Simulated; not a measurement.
# HfWS3: a trial structure relaxed

Aim: relax HfWS3 from this start, KNbO3 type (P4mm, No. 99), and see where it ends.

Method: DFT PBE, scalar-relativistic, plane waves, PAW.

1 further run of the same task is left out (set aside as unsound or not needed).

## 1. The starting structure

It takes space group P4mm (No. 99, tetragonal). Conventional cell: a = 4.383 Å, b = 4.383 Å, c = 4.457 Å, α = 90.00°, β = 90.00°, γ = 90.00°. Hf (site symmetry 4mm) has 12 S at 3.06 to 3.20 Å as nearest neighbours. W (site symmetry 4mm) is surrounded by 6 S at 2.03 to 2.42 Å. Around S (site symmetry 4mm) lie 2 W at 2.03 to 2.42 Å. S (site symmetry 2mm) is surrounded by 2 W at 2.20 Å and 4 Hf at 3.06 to 3.20 Å.

Structure file:

```cif
data_structure
_symmetry_space_group_name_H-M 'P 1'
_symmetry_Int_Tables_number 1
_cell_length_a 4.3835
_cell_length_b 4.3835
_cell_length_c 4.4569
_cell_angle_alpha 90.000
_cell_angle_beta 90.000
_cell_angle_gamma 90.000
_cell_volume 85.64
loop_
_atom_site_label
_atom_site_type_symbol
_atom_site_fract_x
_atom_site_fract_y
_atom_site_fract_z
_atom_site_occupancy
Hf1 Hf 0.00000 0.00000 0.01800 1
W1 W 0.50000 0.50000 0.50000 1
S1 S 0.50000 0.50000 0.04400 1
S2 S 0.50000 0.00000 0.54000 1
S3 S 0.00000 0.50000 0.54000 1
```

## 2. A first look at the start

Contents of input.yaml:

```yaml
crystal:
  lattice:
    - [4.3834528755, 0.0, 0.0]
    - [0.0, 4.3834528755, 0.0]
    - [0.0, 0.0, 4.4569492075]
  atoms:
    - { symbol: Hf, position: [0.0, 0.0, 0.018] }
    - { symbol: W, position: [0.5, 0.5, 0.5] }
    - { symbol: S, position: [0.5, 0.5, 0.044] }
    - { symbol: S, position: [0.5, 0.0, 0.54] }
    - { symbol: S, position: [0.0, 0.5, 0.54] }
basis:
  ecutwfc: 420
kpoints:
  mp_grid: { grid: [4, 4, 4] }
hamiltonian:
  xc: pbe
scf:
  occupations: { method: gaussian, width: 0.1 }
  lower_state_search: "off"
output:
  forces: true
  stress: true
  eigenvalues: true
```

Launch:

```bash
> dft run input.yaml --threads 1 --pin off --max-ram 2560MiB --backend cpu --events-out ev --progress --plain --runs-dir out
```

What it wrote, cut to the lines that bear on the results:

```text
[...]
SCF converged after 10 iterations
Free energy (F): -28809.846674 eV
[...]
E sigma→0 (E₀):  -28809.825280 eV
Entropy (-TS):   -0.042789 eV (-8.558 meV/atom)
Fermi energy:    15.477184 eV
[...]
--- Forces (eV/Å), atoms counted from 1 ---
  atom   1  Hf     0.00000000     0.00000000    -0.54898368
  atom   2  W      0.00000000     0.00000000     4.68544693
  atom   3  S     -0.00000000     0.00000000    -6.24691965
  atom   4  S      0.00000000     0.00000000     1.05521165
  atom   5  S     -0.00000000     0.00000000     1.05521165
[...]
--- Stress (GPa, compression-positive) ---
       25.789970       0.000000      -0.000000
        0.000000      25.789970       0.000000
       -0.000000       0.000000      30.922360
  P = ⅓ Tr σ = 27.5008 GPa (275.008 kbar)
--- Band table (eV; the first three rows and the last of 18) ---
[...]
```

It took 12 s on 1 thread of Intel Xeon at 2.50GHz (Skylake/Cascade Lake), shared host; peak memory 0.36 GiB.

From the probe: pressure 27.5 GPa, largest force 6.25 eV/Å, gap on this mesh none (metal). Stress or forces are large, so a loose relaxation on a coarse mesh comes first.

## 3. Coarse relaxation

input.yaml, as its differences from that of step 2:

```diff
@@ -24 +24,6 @@
   eigenvalues: true
+relax:
+  adjacent_minimum: "off"
+  f_tol: 0.04
+  max_steps: 70
+  cell: { stress_tol: 0.4 }
```

Launch:

```bash
> dft run input.yaml --threads 1 --pin off --max-ram 2560MiB --backend cpu --events-out ev --progress --plain --runs-dir out
```

What it wrote:

```text
Warning: RAYON_NUM_THREADS=1 ignored (pool sized by the plan → 1); use --threads N
Engine: dft, x86_64-unknown-linux-gnu
Pseudopotentials: kind: paw
Pseudopotential: Hf, paw, valence charge 26, recommended cutoff 420 eV (normal), Hf.paw
Pseudopotential: W, paw, valence charge 14, recommended cutoff 420 eV (normal), W.paw
Pseudopotential: S, paw, valence charge 6, recommended cutoff 420 eV (normal), S.paw
Functional definition: PBE
  parameter kappa = 0.804
  parameter beta = 0.06672455060314922
  exchange = pbe_x(kappa = kappa, mu = beta*pi^2/3)
  correlation = pbe_c(beta = beta)
Crystal: 5 atoms, lattice volume = 85.639 Å³
Basis set: ecut = 420 eV, 1687 PW (Γ), exchange–correlation on 60×60×60 points (8 copies of the dense FFT grid, shifted against one another)
Bands: 35, of which v1, the nominal top of the filled ones, is band 29 counted from 1 (28 counted from 0)
Symmetry: 8 space group operations
Space group: P4mm (ITA 99), of the structure as read, at distance tolerance 4.4e-5 Å
k-points: 18 of 64 (time reversal used)
Non-local potential: Hf, projectors of the file, l = 0: 3, l = 1: 2, l = 2: 2, l = 3: 3
Non-local potential: W, projectors of the file, l = 0: 3, l = 1: 2, l = 2: 2, l = 3: 1
Non-local potential: S, projectors of the file, l = 0: 2, l = 1: 2, l = 2: 2
PAW form: soft (Blöchl's): semilocal exchange-correlation on the pseudo side does not see the compensation charge
PAW one-centre angular grid: Hf, 590 points (default); XC on 64 Gauss nodes
PAW one-centre angular grid: W, 590 points (default); XC on 64 Gauss nodes
PAW one-centre angular grid: S, 110 points (default); XC on 64 Gauss nodes
Initial density: superposition of atomic densities (neutral atoms: chi_scale 0, normalization atom), corrected by the library's trained network
Initial wavefunctions: pseudopotential atomic-orbital guess
Functional: x = pbe(κ = 0.804, μ = 0.2195149727645171), c = pbe(β = 0.06672455060314922)
SCF iter   1: F=—  HF=-28809.965073 eV  |F-HF|=—  |Δ(HF+E_count)|=         —  Δρ=1.81e-2  dr2=1.02e0  ethr=1.77e-3  ⟨swp⟩=5.6  Hψ=2655  notcnv=0
preconditioner: auto → Kerker (q_TF=auto, 2.557 Å⁻¹)  [metal: Δε(μ)=0.051 eV  Ē_g=10.379 eV  σ=0.100 eV  W_gap=0.28  n_scr=26 (ndim 8)  ℏωp=26.0 eV  f_vac=0.000  D(μ)=4.40/eV (n_scr^D=32)]
SCF iter   2: F=—  HF=-28809.870949 eV  |F-HF|=—  |Δ(HF+E_count)|=   9.41e-2  Δρ=8.93e-3  dr2=2.56e-1  ethr=1.76e-3  ⟨swp⟩=1.0  Hψ=774  notcnv=0
SCF iter   3: F=—  HF=-28809.850054 eV  |F-HF|=—  |Δ(HF+E_count)|=   2.09e-2  Δρ=3.04e-3  dr2=1.41e-2  ethr=4.42e-4  ⟨swp⟩=2.2  Hψ=746  notcnv=0
SCF iter   4: F=—  HF=-28809.846793 eV  |F-HF|=—  |Δ(HF+E_count)|=   3.26e-3  Δρ=1.70e-3  dr2=3.56e-3  ethr=2.43e-5  ⟨swp⟩=2.0  Hψ=916  notcnv=0
SCF iter   5: F=—  HF=-28809.846813 eV  |F-HF|=—  |Δ(HF+E_count)|=   1.99e-5  Δρ=1.11e-3  dr2=3.74e-3  ethr=6.13e-6  ⟨swp⟩=2.8  Hψ=953  notcnv=0
SCF iter   6: F=—  HF=-28809.846550 eV  |F-HF|=—  |Δ(HF+E_count)|=   2.62e-4  Δρ=3.00e-4  dr2=2.04e-4  ethr=6.13e-6  ⟨swp⟩=1.3  Hψ=617  notcnv=0
SCF iter   7: F=—  HF=-28809.846537 eV  |F-HF|=—  |Δ(HF+E_count)|=   1.27e-5  Δρ=1.16e-4  dr2=2.20e-5  ethr=3.52e-7  ⟨swp⟩=1.8  Hψ=669  notcnv=0
SCF iter   8: F=—  HF=-28809.846675 eV  |F-HF|=—  |Δ(HF+E_count)|=   1.38e-4  Δρ=6.85e-5  dr2=9.29e-6  ethr=3.80e-8  ⟨swp⟩=2.4  Hψ=964  notcnv=0  defer=21
SCF iter   9: F=—  HF=-28809.846674 eV  |F-HF|=—  |Δ(HF+E_count)|=   6.78e-7  Δρ=3.01e-5  dr2=2.41e-6  ethr=1.60e-8  ⟨swp⟩=1.1  Hψ=611  notcnv=0  defer=21
SCF iter  10: F=-28809.846674 eV  HF=-28809.846674 eV  |F-HF|=1.82e-8  |Δ(HF+E_count)|=   2.00e-7  Δρ=2.97e-6  dr2=1.93e-8  ethr=1.72e-10  ⟨swp⟩=6.5  Hψ=2598  notcnv=0
SCF 1 converged in 10 iterations: F = -28809.846674 eV  dr2 = 1.93e-8
relax step   1: F+E_penalty+E_count = -28809.84667408 eV  Δ(F+E_penalty+E_count) = +0.000e0 eV  max|allowed force component| = 6.247e0 eV/Å  Δτ_max = 0.0000 Å  P = +27.501 GPa  Ω = 85.639 Å³  (10 SCF iters, dr2 threshold 1.00e-7 eV, accepted)
Crystal: 5 atoms, lattice volume = 97.355 Å³
Basis set: ecut = 420 eV, 1895 PW (Γ), exchange–correlation on 60×60×60 points (8 copies of the dense FFT grid, shifted against one another)
Initial density: handed on by an earlier stage of this run
Initial wavefunctions: those handed on with the density
iter 1 solved again at ethr=8.01e-4 eV; its pass at ethr=3.10e-3 eV (dr2=4.65e-1 eV) is discarded
SCF iter   1: F=—  HF=-28811.515603 eV  |F-HF|=—  |Δ(HF+E_count)|=         —  Δρ=1.85e-2  dr2=4.67e-1  ethr=8.01e-4  ⟨swp⟩=1.0  Hψ=3437  notcnv=0
preconditioner: auto → Kerker (q_TF=auto, 2.503 Å⁻¹)  [metal: Δε(μ)=0.037 eV  Ē_g=9.904 eV  σ=0.100 eV  W_gap=0.21  n_scr=26 (ndim 8)  ℏωp=24.4 eV  f_vac=0.000  D(μ)=8.25/eV (n_scr^D=92)]
SCF iter   2: F=—  HF=-28811.435972 eV  |F-HF|=—  |Δ(HF+E_count)|=   7.96e-2  Δρ=1.07e-2  dr2=1.61e-1  ethr=8.01e-4  ⟨swp⟩=2.0  Hψ=734  notcnv=0
SCF iter   3: F=—  HF=-28811.397574 eV  |F-HF|=—  |Δ(HF+E_count)|=   3.84e-2  Δρ=1.68e-3  dr2=3.48e-3  ethr=2.78e-4  ⟨swp⟩=3.3  Hψ=1151  notcnv=0
SCF iter   4: F=—  HF=-28811.396308 eV  |F-HF|=—  |Δ(HF+E_count)|=   1.27e-3  Δρ=9.37e-4  dr2=1.21e-3  ethr=5.99e-6  ⟨swp⟩=2.1  Hψ=1121  notcnv=0
SCF iter   5: F=—  HF=-28811.395996 eV  |F-HF|=—  |Δ(HF+E_count)|=   3.12e-4  Δρ=4.43e-4  dr2=3.45e-4  ethr=2.08e-6  ⟨swp⟩=2.1  Hψ=973  notcnv=0
SCF iter   6: F=—  HF=-28811.395842 eV  |F-HF|=—  |Δ(HF+E_count)|=   1.53e-4  Δρ=1.11e-4  dr2=2.14e-5  ethr=5.94e-7  ⟨swp⟩=2.0  Hψ=1143  notcnv=0
SCF iter   7: F=—  HF=-28811.395835 eV  |F-HF|=—  |Δ(HF+E_count)|=   7.56e-6  Δρ=2.11e-5  dr2=5.70e-7  ethr=3.69e-8  ⟨swp⟩=2.0  Hψ=1146  notcnv=0
SCF iter   8: F=-28811.395835 eV  HF=-28811.395835 eV  |F-HF|=9.90e-8  |Δ(HF+E_count)|=   3.07e-7  Δρ=7.42e-6  dr2=6.22e-8  ethr=8.62e-10  ⟨swp⟩=6.7  Hψ=2855  notcnv=0
SCF 2 converged in 8 iterations: F = -28811.395835 eV  dr2 = 6.22e-8
relax step   2: F+E_penalty+E_count = -28811.39583493 eV  Δ(F+E_penalty+E_count) = -1.549e0 eV  max|allowed force component| = 1.238e0 eV/Å  Δτ_max = 0.1380 Å  P = +2.498 GPa  Ω = 97.355 Å³  energy of the carried Pulay correction = -2.461e-3 eV  (8 SCF iters, dr2 threshold 5.00e-7 eV, accepted)
Crystal: 5 atoms, lattice volume = 99.187 Å³
Basis set: ecut = 420 eV, 1935 PW (Γ), exchange–correlation on 60×60×60 points (8 copies of the dense FFT grid, shifted against one another)
iter 1 solved again at ethr=7.75e-4 eV; its pass at ethr=3.10e-3 eV (dr2=4.49e-1 eV) is discarded
SCF iter   1: F=—  HF=-28812.089984 eV  |F-HF|=—  |Δ(HF+E_count)|=         —  Δρ=1.85e-2  dr2=4.54e-1  ethr=7.75e-4  ⟨swp⟩=1.0  Hψ=3326  notcnv=0
preconditioner: auto → Kerker (q_TF=auto, 2.495 Å⁻¹)  [metal: Δε(μ)=0.015 eV  Ē_g=10.011 eV  σ=0.100 eV  W_gap=0.08  n_scr=26 (ndim 8)  ℏωp=24.2 eV  f_vac=0.000  D(μ)=7.02/eV (n_scr^D=80)]
SCF iter   2: F=—  HF=-28811.998738 eV  |F-HF|=—  |Δ(HF+E_count)|=   9.12e-2  Δρ=9.87e-3  dr2=1.52e-1  ethr=7.75e-4  ⟨swp⟩=3.0  Hψ=894  notcnv=0
SCF iter   3: F=—  HF=-28811.960609 eV  |F-HF|=—  |Δ(HF+E_count)|=   3.81e-2  Δρ=2.19e-3  dr2=8.25e-3  ethr=2.62e-4  ⟨swp⟩=3.0  Hψ=1258  notcnv=0
SCF iter   4: F=—  HF=-28811.955855 eV  |F-HF|=—  |Δ(HF+E_count)|=   4.75e-3  Δρ=1.31e-3  dr2=3.09e-3  ethr=1.42e-5  ⟨swp⟩=2.0  Hψ=1133  notcnv=0
SCF iter   5: F=—  HF=-28811.955007 eV  |F-HF|=—  |Δ(HF+E_count)|=   8.48e-4  Δρ=4.94e-4  dr2=5.60e-4  ethr=5.32e-6  ⟨swp⟩=2.0  Hψ=950  notcnv=0
SCF iter   6: F=—  HF=-28811.954893 eV  |F-HF|=—  |Δ(HF+E_count)|=   1.14e-4  Δρ=1.43e-4  dr2=3.30e-5  ethr=9.66e-7  ⟨swp⟩=2.0  Hψ=1135  notcnv=0
SCF iter   7: F=—  HF=-28811.954811 eV  |F-HF|=—  |Δ(HF+E_count)|=   8.25e-5  Δρ=3.85e-5  dr2=2.34e-6  ethr=5.68e-8  ⟨swp⟩=2.1  Hψ=877  notcnv=0
SCF iter   8: F=-28811.954811 eV  HF=-28811.954811 eV  |F-HF|=1.88e-8  |Δ(HF+E_count)|=   6.60e-7  Δρ=1.43e-5  dr2=2.38e-7  ethr=8.62e-10  ⟨swp⟩=7.2  Hψ=3319  notcnv=0
SCF 3 converged in 8 iterations: F = -28811.954811 eV  dr2 = 2.38e-7
relax step   3: F+E_penalty+E_count = -28811.95481127 eV  Δ(F+E_penalty+E_count) = -5.590e-1 eV  max|allowed force component| = 2.022e0 eV/Å  Δτ_max = 0.1958 Å  P = +0.734 GPa  Ω = 99.187 Å³  energy of the carried Pulay correction = -2.818e-3 eV  (8 SCF iters, dr2 threshold 5.00e-7 eV, accepted)
[... from here on, the SCF cycles and remarks between the steps are left out ...]
relax step   4: F+E_penalty+E_count = -28812.65388923 eV  Δ(F+E_penalty+E_count) = -6.991e-1 eV  max|allowed force component| = 1.457e0 eV/Å  Δτ_max = 0.1951 Å  P = +0.590 GPa  Ω = 100.278 Å³  energy of the carried Pulay correction = -3.027e-3 eV  (8 SCF iters, dr2 threshold 5.00e-7 eV, accepted)
relax step   5: F+E_penalty+E_count = -28812.95590990 eV  Δ(F+E_penalty+E_count) = -3.020e-1 eV  max|allowed force component| = 1.022e0 eV/Å  Δτ_max = 0.1949 Å  P = +2.112 GPa  Ω = 101.580 Å³  energy of the carried Pulay correction = -3.273e-3 eV  (8 SCF iters, dr2 threshold 5.00e-7 eV, accepted)
relax step   6: F+E_penalty+E_count = -28813.10299388 eV  Δ(F+E_penalty+E_count) = -1.471e-1 eV  max|allowed force component| = 4.708e-1 eV/Å  Δτ_max = 0.1708 Å  P = +1.207 GPa  Ω = 105.347 Å³  energy of the carried Pulay correction = -3.967e-3 eV  (8 SCF iters, dr2 threshold 5.00e-7 eV, accepted)
relax step   7: F+E_penalty+E_count = -28813.10977866 eV  Δ(F+E_penalty+E_count) = -6.785e-3 eV  max|allowed force component| = 7.883e-1 eV/Å  Δτ_max = 0.1967 Å  P = -1.432 GPa  Ω = 110.723 Å³  energy of the carried Pulay correction = -4.913e-3 eV  (8 SCF iters, dr2 threshold 5.00e-7 eV, accepted)
relax step   8: F+E_penalty+E_count = -28813.16470203 eV  Δ(F+E_penalty+E_count) = -5.492e-2 eV  max|allowed force component| = 1.733e-1 eV/Å  Δτ_max = 0.0828 Å  P = -0.062 GPa  Ω = 108.479 Å³  energy of the carried Pulay correction = -4.524e-3 eV  (7 SCF iters, dr2 threshold 5.00e-7 eV, accepted)
relax step   9: F+E_penalty+E_count = -28813.16719793 eV  Δ(F+E_penalty+E_count) = -2.496e-3 eV  max|allowed force component| = 1.371e-1 eV/Å  Δτ_max = 0.0235 Å  P = -0.145 GPa  Ω = 108.830 Å³  energy of the carried Pulay correction = -4.586e-3 eV  (6 SCF iters, dr2 threshold 5.00e-7 eV, accepted)
relax step  10: F+E_penalty+E_count = -28813.16880056 eV  Δ(F+E_penalty+E_count) = -1.603e-3 eV  max|allowed force component| = 3.192e-2 eV/Å  Δτ_max = 0.0092 Å  P = +0.011 GPa  Ω = 108.520 Å³  energy of the carried Pulay correction = -4.532e-3 eV  (5 SCF iters, dr2 threshold 5.00e-7 eV, accepted)
Basis set: ecut = 420 eV, 2103 PW (Γ), exchange–correlation on 64×64×64 points (8 copies of the dense FFT grid, shifted against one another)
Initial wavefunctions: pseudopotential atomic-orbital guess (no wavefunctions were taken with the density)
iter 1 solved again at ethr=9.21e-8 eV; its pass at ethr=3.10e-3 eV (dr2=5.34e-5 eV) is discarded
SCF iter   1: F=—  HF=-28813.177700 eV  |F-HF|=—  |Δ(HF+E_count)|=         —  Δρ=3.26e-4  dr2=1.39e-5  ethr=9.21e-8  ⟨swp⟩=3.1  Hψ=4279  notcnv=0
preconditioner: auto → LDOS  [metal: Δε(μ)=0.046 eV  Ē_g=9.835 eV  σ=0.100 eV  W_gap=0.25  n_scr=26 (ndim 8)  ℏωp=23.1 eV  f_vac=0.025  D(μ)=3.06/eV (n_scr^D=18)  β→1.0]
SCF iter   2: F=—  HF=-28813.177987 eV  |F-HF|=—  |Δ(HF+E_count)|=   2.87e-4  Δρ=1.29e-4  dr2=3.25e-5  ethr=2.40e-8  ⟨swp⟩=2.2  Hψ=1143  notcnv=0
SCF iter   3: F=—  HF=-28813.177962 eV  |F-HF|=—  |Δ(HF+E_count)|=   2.51e-5  Δρ=5.17e-5  dr2=3.69e-6  ethr=2.40e-8  ⟨swp⟩=2.1  Hψ=1136  notcnv=0
SCF iter   4: F=—  HF=-28813.177962 eV  |F-HF|=—  |Δ(HF+E_count)|=   3.18e-7  Δρ=7.36e-6  dr2=6.41e-8  ethr=6.36e-9  ⟨swp⟩=2.0  Hψ=1131  notcnv=0
SCF iter   5: F=—  HF=-28813.177962 eV  |F-HF|=—  |Δ(HF+E_count)|=   2.84e-8  Δρ=2.53e-6  dr2=1.20e-8  ethr=1.10e-10  ⟨swp⟩=2.0  Hψ=1135  notcnv=0
SCF iter   6: F=-28813.177962 eV  HF=-28813.177962 eV  |F-HF|=2.91e-11  |Δ(HF+E_count)|=   2.24e-9  Δρ=6.54e-7  dr2=4.32e-10  ethr=5.52e-12  ⟨swp⟩=4.8  Hψ=2192  notcnv=0
SCF 11 converged in 6 iterations: F = -28813.177962 eV  dr2 = 4.32e-10
relax step  11: F+E_penalty+E_count = -28813.17796181 eV  Δ(F+E_penalty+E_count) = -9.161e-3 eV  max|allowed force component| = 3.231e-2 eV/Å  Δτ_max = 0.0000 Å  P = +0.104 GPa  Ω = 108.520 Å³  stress off target by 2.53e-1 GPa  SCF on the basis re-selected at this cell (its energy is not comparable with the rows above)  (6 SCF iters)
basis re-selected at this cell: Δ(F+E_penalty+E_count) = -9.161e-3 eV, ΔP = +0.093 GPa vs the last step (what re-selecting the basis moved, of the pressure what is left beyond the Pulay correction that the steps carried, after the strain that the cell walked since its last selection, with what the two solves' SCF thresholds leave and, on support functions, any second-order correction that the steps lacked; it is no measure of the basis error at this ecutwfc). The dense FFT grid was sized anew with the basis: this SCF ran on 32×32×32 points, the steps before it on 30×30×30, so part of this shift can come from that change (see relax.cell in the input reference). This SCF's stress stands 2.53e-1 GPa from its target on what of the cell is left free (relax.cell.stress_tol is 4.00e-1 GPa) and its largest allowed force component is 3.23e-2 eV/Å (relax.f_tol is 4.00e-2 eV/Å): within both
SCF converged after 6 iterations
Free energy (F): -28813.177962 eV
Harris-Foulkes:  -28813.177962 eV  (|F-HF|=2.91e-11)
Internal energy: -28813.162659 eV  (E = F + TS)
E sigma→0 (E₀):  -28813.170310 eV
Entropy (-TS):   -0.015303 eV (-3.061 meV/atom)
Fermi energy:    11.260387 eV
--- Per-component energies (eV) ---
  E_band       = -419.250352
  E_kinetic    = 1195.293600
  E_local      = -8771.995000  (includes V_loc(G=0)·N_el)
  E_nonlocal   = -1158.521155
  E_hartree    = 3897.778426
  E_xc         = -856.818349
  E_vxc        = -765.453796  (∫ρ·V_xc dr)
  E_paw        = -17289.941980  (= ΣΔE_a)
  E_vpaw       = 1285.868185  (= ΣTr[D̂ρ^β])
  E_aug_tail   = -0.000061  (compensation charges beyond the density's cutoff)
  E_ewald      = -5828.958139
  E_smearing   = -0.015303  (= −TS)
  E_closure    = 0.000000  (closes the sum)
  Σ components = -28813.177962   (vs F -28813.177962, Δ=0.00e0)
--- Forces (eV/Å), atoms counted from 1 ---
  atom   1  Hf     0.00000000     0.00000000    -0.00182753
  atom   2  W      0.00000000     0.00000000    -0.02546121
  atom   3  S      0.00000000     0.00000000     0.03231420
  atom   4  S     -0.00000000     0.00000000    -0.00250729
  atom   5  S      0.00000000    -0.00000000    -0.00250729
  max |Σ_I F_I| component: 1.09e-5 eV/Å
--- Stress (GPa, compression-positive) ---
        0.252678       0.000000       0.000000
        0.000000       0.252678      -0.000000
        0.000000      -0.000000      -0.194778
  P = ⅓ Tr σ = 0.1035 GPa (1.035 kbar)
--- Band table (eV; the first three rows and the last of 18) ---
  k-point 0: bands = ["-63.5776", "-52.5402", "-27.9040", "-27.8693", "-27.8693", "-21.1677", "-21.1677", "-21.1533", "-4.1950", "-2.9225", "-2.5213", "-2.5151", "-2.5140", "-2.5140", "-2.4741", "-2.4741", "-2.3968", "-2.0214", "5.2192", "5.2192", "5.6839", "7.3072", "7.5799", "7.5799", "8.4829", "8.6056", "8.6056", "8.8146", "10.4390", "10.5117", "10.5117", "11.9706", "12.0583", "12.7519", "13.5755"]
  k-point 1: bands = ["-63.5776", "-52.5402", "-27.9071", "-27.8692", "-27.8692", "-21.1676", "-21.1676", "-21.1548", "-4.0572", "-2.9135", "-2.5214", "-2.5138", "-2.5138", "-2.5045", "-2.4741", "-2.4741", "-2.3913", "-1.9040", "5.1853", "5.2411", "5.2411", "7.1204", "7.1758", "7.1758", "7.3093", "8.4658", "8.4658", "8.5322", "11.0558", "11.5354", "11.5354", "11.9490", "12.6476", "13.0335", "13.5829"]
  k-point 2: bands = ["-63.5776", "-52.5402", "-27.9102", "-27.8691", "-27.8691", "-21.1675", "-21.1675", "-21.1564", "-3.9178", "-2.9046", "-2.5215", "-2.5136", "-2.5136", "-2.4952", "-2.4741", "-2.4741", "-2.3856", "-1.7564", "4.6074", "5.2700", "5.2700", "6.4790", "6.8389", "6.8389", "6.9466", "8.4184", "8.4184", "8.5838", "11.9365", "11.9684", "12.5411", "12.5412", "12.5412", "13.0348", "13.5796"]
  k-point 17: bands = ["-63.5775", "-52.5401", "-27.9099", "-27.8743", "-27.8743", "-21.1780", "-21.1780", "-21.1543", "-2.7052", "-2.7052", "-2.5236", "-2.5227", "-2.5124", "-2.5098", "-2.5098", "-2.3353", "-2.3353", "-1.7065", "2.8537", "3.8999", "5.2394", "5.2851", "5.3327", "5.3327", "6.8500", "10.0025", "10.0025", "10.8123", "11.5755", "11.5755", "12.2059", "12.2705", "12.8403", "13.0408", "13.0408"]
--- Relaxed structure (10 steps of the walk, 10 accepted, 1 SCFs on fresh bases) ---
  F+E_penalty+E_count = -28813.17796181 eV   max|allowed force component| = 3.231e-2 eV/Å   (the final SCF, on the basis selected at the relaxed cell)
  cell:  # Å, volume = 108.5203 Å³
    - [4.785826467459662, -4.788212102829599e-34, 2.470717445060073e-32]
    - [-4.788212102829599e-34, 4.785826467459662, 0.0]
    - [2.5121433882098816e-32, 0.0, 4.738023573441267]
  atoms:
    - { symbol: Hf, position: [6.812333709488761e-33, -4.941655285889308e-83, -0.1960479282976293] }
    - { symbol: W, position: [0.5, 0.5, 0.5424176778754719] }
    - { symbol: S, position: [0.5, 0.5, 0.066830769007604] }
    - { symbol: S, position: [0.5, -3.226672842820327e-67, 0.6143997407072768] }
    - { symbol: S, position: [7.751473554960045e-33, 0.5, 0.6143997407072768] }
```

It took 2.1 min on 1 thread of Intel Xeon at 2.50GHz (Skylake/Cascade Lake), shared host; peak memory 0.41 GiB.

The steps of the relaxation:

| step | E - E(step 1) (eV/cell) | largest force component (eV/Å) | pressure (GPa) | volume (Å³) |
| --- | --- | --- | --- | --- |
| 1 | 0.0000 | 6.2469 | 27.50 | 85.64 |
| 2 | -1.5492 | 1.2380 | 2.50 | 97.35 |
| 3 | -2.1081 | 2.0216 | 0.73 | 99.19 |
| 4 | -2.8072 | 1.4573 | 0.59 | 100.28 |
| 5 | -3.1092 | 1.0222 | 2.11 | 101.58 |
| 6 | -3.2563 | 0.4708 | 1.21 | 105.35 |
| 7 | -3.2631 | 0.7883 | -1.43 | 110.72 |
| 8 | -3.3180 | 0.1733 | -0.06 | 108.48 |
| 9 | -3.3205 | 0.1371 | -0.15 | 108.83 |
| 10 | -3.3221 | 0.0319 | 0.01 | 108.52 |
| 11 | -3.3313 | 0.0323 | 0.10 | 108.52 |

Step 1 is the start. Step 11 repeats the geometry before it on a plane-wave basis chosen anew for that cell, so its energy need not be comparable with the rows above.

|  | before | after | change |
| --- | --- | --- | --- |
| a (Å) | 4.383 | 4.786 | +9.2 % |
| b (Å) | 4.383 | 4.786 | +9.2 % |
| c (Å) | 4.457 | 4.738 | +6.3 % |
| volume (Å³/atom) | 17.13 | 21.70 | +26.7 % |
| shortest distance (Å) | 2.032 | 2.253 | +10.9 % |
| space group (0.01 Å) | P4mm | P4mm | same |

Forces and stress were held to the start's 8 operations: a distortion of lower symmetry was not tested.

(Part 1 of 2 ends here.)
